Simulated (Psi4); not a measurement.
**UCAM-B3LYP/cc-pVDZ run of C2F5 (pentafluoroethyl)**

Aim: the vertical doublet–quartet gap of C2F5 (pentafluoroethyl) at UCAM-B3LYP/cc-pVDZ, from 2 runs. 

The results are computed with Psi4 1.11.

## Step 1: The system as given

C2F5: 7 atoms, total charge 0, spin state doublet. SMILES: `F[C](F)C(F)(F)F`. The coordinates come from a PBE0-D4/def2-TZVP relaxation.

Bond lengths: F1–C2 1.312 Å, C2–F3 1.312 Å, C2–C4 1.514 Å, C4–F5 1.327 Å, C4–F6 1.327 Å, C4–F7 1.338 Å. Angles: F1–C2–F3 112.2°, F1–C2–C4 114.4°, F3–C2–C4 114.4°, C2–C4–F5 109.8°, C2–C4–F6 109.7°, C2–C4–F7 111.6°, F5–C4–F6 109.4°, F5–C4–F7 108.1°, F6–C4–F7 108.1°.

## Step 2: Energy and gradient at UCAM-B3LYP/cc-pVDZ

The input, job.json:

```json
{
 "schema_name": "qcschema_input",
 "schema_version": 1,
 "molecule": {
  "schema_name": "qcschema_molecule",
  "schema_version": 2,
  "symbols": ["F", "C", "F", "C", "F", "F", "F"],
  "geometry": [2.94991917, -1.5987461, 0.96933502, 0.60851071, -0.88518551, 1.36655545, -0.87707859, -2.79911903, 1.8947528, -0.43150006, 0.90858032, -0.60567612, 1.09218611, 2.88578187, -0.84058797, -2.71137904, 1.69340248, 0.08171176, -0.6306394, -0.20473293, -2.86607202],
  "molecular_charge": 0,
  "molecular_multiplicity": 2,
  "fix_symmetry": "c1"
 },
 "driver": "gradient",
 "model": {
  "method": "cam-b3lyp",
  "basis": "cc-pVDZ"
 },
 "keywords": {
  "reference": "uks",
  "puream": true,
  "e_convergence": 1e-09,
  "d_convergence": 1e-08,
  "scf_type": "pk",
  "dft_radial_points": 99,
  "dft_spherical_points": 590,
  "maxiter": 100
 }
}
```

Command:

```bash
$ psi4 --qcschema job.json -n 1 --memory 2200MB
```

stdout, shortened:

```text
[...]
  Running in c1 symmetry.
[...]
  Nuclear repulsion =  346.112002489475856
[...]
  Multiplicity = 2
[...]
  Nalpha       = 29
  Nbeta        = 28
[...]
    Number of basis functions: 98
[...]
   @UKS iter   1:  -575.14281734419762   -2.25243e-01   5.44233e-03 DIIS/ADIIS
[...]
   @UKS iter  13:  -575.23488290753642   -6.13909e-12   7.83709e-09 DIIS
[...]
   @S^2 Observed:                7.523125220E-01
[...]
    Orbital Energies [Eh]
    ---------------------
    Alpha Occupied:
       1A    -24.839953     2A    -24.839946     3A    -24.826879
       4A    -24.826856     5A    -24.823530     6A    -10.534434
       7A    -10.455512     8A     -1.430945     9A     -1.402509
      10A     -1.347702    11A     -1.332759    12A     -1.330590
      13A     -0.876942    14A     -0.768235    15A     -0.710804
      16A     -0.699943    17A     -0.694510    18A     -0.663700
      19A     -0.633753    20A     -0.577625    21A     -0.560569
      22A     -0.557538    23A     -0.554165    24A     -0.531758
      25A     -0.518704    26A     -0.511477    27A     -0.496820
      28A     -0.480319    29A     -0.325818
    Alpha Virtual:
[...]
  @UKS Final Energy:  -575.23488290753642
   => Energetics <=
    Nuclear Repulsion Energy =            346.1120024894758558
    One-Electron Energy =               -1486.6048359638339207
    Two-Electron Energy =                 612.1980516566658252
    DFT Exchange-Correlation Energy =     -46.9401010898441697
    Empirical Dispersion Energy =           0.0000000000000000
    VV10 Nonlocal Energy =                  0.0000000000000000
    Total Energy =                       -575.2348829075364165
[...]
 Multipole Moments:
 ------------------------------------------------------------------------------------
     Multipole            Electronic (a.u.)      Nuclear  (a.u.)        Total (a.u.)
 ------------------------------------------------------------------------------------
 L = 1.  Multiply by 2.5417464519 to convert [e a0] to [Debye]
 Dipole X            :         -0.0082868            0.0623769            0.0540900
 Dipole Y            :         -0.0577923            0.0082463           -0.0495460
 Dipole Z            :         -0.1096839            0.2681329            0.1584490
 Magnitude           :                                                    0.1746042
[...]
  -Total Gradient:
     Atom            X                  Y                   Z
    ------   -----------------  -----------------  -----------------
       1       -0.007664948499     0.002054816346     0.001438149359
       2        0.003286508547    -0.009516681359     0.001303355641
       3        0.005070724928     0.006060801514    -0.001654541965
       4       -0.002907002922     0.005716553530    -0.004656811226
       5       -0.003352560047    -0.004338399265     0.000645971633
       6        0.005073405202    -0.001717595535    -0.001378890219
       7        0.000496958952     0.001708526030     0.004276787610
[...]
```

The result, in JSON:

```text
{
 "driver": "gradient",
 "model": {
  "method": "cam-b3lyp",
  "basis": "cc-pVDZ"
 },
 "success": true,
 "return_result": [-0.007664948498756208, 0.002054816346425667, 0.0014381493594315675, 0.0032865085474568095, -0.009516681359091422, 0.001303355641066234, 0.005070724928192216, 0.006060801514390979, -0.001654541964614259, -0.0029070029222213606, 0.005716553530456761, -0.004656811226109725, -0.0033525600471111527, -0.004338399264607329, 0.000645971633399578, 0.005073405201590997, -0.0017175955350393068, -0.0013788902191706892, 0.0004969589518128911, 0.0017085260300815641, 0.004276787610257904],
 "properties": {
  "calcinfo_nbasis": 98,
  "calcinfo_nmo": 98,
  "calcinfo_nalpha": 29,
  "calcinfo_nbeta": 28,
  "calcinfo_natom": 7,
  "nuclear_repulsion_energy": 346.11200248947586,
  "return_energy": -575.2348829075364,
  "return_gradient": [-0.007664948498756208, 0.002054816346425667, 0.0014381493594315675, 0.0032865085474568095, -0.009516681359091422, 0.001303355641066234, 0.005070724928192216, 0.006060801514390979, -0.001654541964614259, -0.0029070029222213606, 0.005716553530456761, -0.004656811226109725, -0.0033525600471111527, -0.004338399264607329, 0.000645971633399578, 0.005073405201590997, -0.0017175955350393068, -0.0013788902191706892, 0.0004969589518128911, 0.0017085260300815641, 0.004276787610257904],
  "scf_one_electron_energy": -1486.604835963834,
  "scf_two_electron_energy": 612.1980516566658,
  "scf_xc_energy": -46.94010108984417,
  "scf_dipole_moment": [0.054090033929761916, -0.04954601478417964, 0.15844896505553463],
  "scf_total_energy": -575.2348829075364,
  "scf_total_gradient": [-0.007664948498756208, 0.002054816346425667, 0.0014381493594315675, 0.0032865085474568095, -0.009516681359091422, 0.001303355641066234, 0.005070724928192216, 0.006060801514390979, -0.001654541964614259, -0.0029070029222213606, 0.005716553530456761, -0.004656811226109725, -0.0033525600471111527, -0.004338399264607329, 0.000645971633399578, 0.005073405201590997, -0.0017175955350393068, -0.0013788902191706892, 0.0004969589518128911, 0.0017085260300815641, 0.004276787610257904],
  "scf_iterations": 13
 }
}
```

Run time: 44 s. Hardware: 1 thread of Intel Xeon 6975P-C (Granite Rapids), shared host; peak memory 1.4 GiB.

## Step 3: The quartet: the energy at UCAM-B3LYP/cc-pVDZ

The input, c2f5.in:

```
memory 2200 mb

molecule system {
  0 4
  F      2.94991917    -1.59874610     0.96933502
  C      0.60851071    -0.88518551     1.36655545
  F     -0.87707859    -2.79911903     1.89475280
  C     -0.43150006     0.90858032    -0.60567612
  F      1.09218611     2.88578187    -0.84058797
  F     -2.71137904     1.69340248     0.08171176
  F     -0.63063940    -0.20473293    -2.86607202
  units au
  symmetry c1
}

set {
  basis cc-pVDZ
  reference uks
  puream true
  e_convergence 1e-09
  d_convergence 1e-08
  scf_type pk
  dft_radial_points 99
  dft_spherical_points 590
  maxiter 100
}

energy('cam-b3lyp')
```

Command:

```bash
$ psi4 -i c2f5.in -o c2f5.out -n 1
```

c2f5.out, shortened:

```text
[...]
  Running in c1 symmetry.
[...]
  Nuclear repulsion =  346.112002489475856
[...]
  Multiplicity = 4
[...]
  Nalpha       = 30
  Nbeta        = 27
[...]
    Number of basis functions: 98
[...]
   @UKS iter   1:  -574.75044345601100    1.67131e-01   4.45902e-03 ADIIS/DIIS
[...]
   @UKS iter  17:  -574.81618183797934   -9.20863e-12   7.87393e-09 DIIS
[...]
   @S^2 Observed:                3.755628598E+00
[...]
    Orbital Energies [Eh]
    ---------------------
    Alpha Occupied:
       1A    -24.841904     2A    -24.841898     3A    -24.841371
       4A    -24.841347     5A    -24.835953     6A    -10.517988
       7A    -10.457057     8A     -1.441475     9A     -1.407662
      10A     -1.357159    11A     -1.346443    12A     -1.341728
      13A     -0.902453    14A     -0.776593    15A     -0.720363
      16A     -0.719057    17A     -0.703951    18A     -0.677479
      19A     -0.634419    20A     -0.593515    21A     -0.579718
      22A     -0.574359    23A     -0.558805    24A     -0.539802
      25A     -0.531827    26A     -0.523775    27A     -0.513054
      28A     -0.510011    29A     -0.329136    30A     -0.056143
    Alpha Virtual:
[...]
  @UKS Final Energy:  -574.81618183797934
   => Energetics <=
    Nuclear Repulsion Energy =            346.1120024894758558
    One-Electron Energy =               -1486.1433834888121055
    Two-Electron Energy =                 612.1333148537133866
    DFT Exchange-Correlation Energy =     -46.9181156923564089
    Empirical Dispersion Energy =           0.0000000000000000
    VV10 Nonlocal Energy =                  0.0000000000000000
    Total Energy =                       -574.8161818379793431
[...]
 Multipole Moments:
 ------------------------------------------------------------------------------------
     Multipole            Electronic (a.u.)      Nuclear  (a.u.)        Total (a.u.)
 ------------------------------------------------------------------------------------
 L = 1.  Multiply by 2.5417464519 to convert [e a0] to [Debye]
 Dipole X            :         -0.0696442            0.0623769           -0.0072673
 Dipole Y            :          0.0346569            0.0082463            0.0429032
 Dipole Z            :         -0.2424436            0.2681329            0.0256893
 Magnitude           :                                                    0.0505316
[...]
```

It took 35 s on 1 thread of Intel Xeon 6975P-C (Granite Rapids), shared host; peak memory 1.4 GiB.

## Step 4: Summary of results

At UCAM-B3LYP/cc-pVDZ:

```
                                        quantity          value
                           doublet: total energy  -575.23488 Eh
                          doublet: dipole moment         0.44 D
     doublet: HOMO energy (highest over α and β)       -8.87 eV
      doublet: LUMO energy (lowest over α and β)       -1.15 eV
                                   doublet: ⟨S²⟩          0.752
               doublet: largest force on an atom     0.522 eV/Å
                           quartet: total energy  -574.81618 Eh
                          quartet: dipole moment         0.13 D
     quartet: HOMO energy (highest over α and β)       -1.53 eV
                                   quartet: ⟨S²⟩          3.756
vertical energy of the quartet above the doublet      11.393 eV
```

At this shape the quartet lies 11.39 eV (1099 kJ/mol) above the doublet. The largest force (doublet) is 0.52 eV/Å: the shape isn't a stationary point for this species at this level.
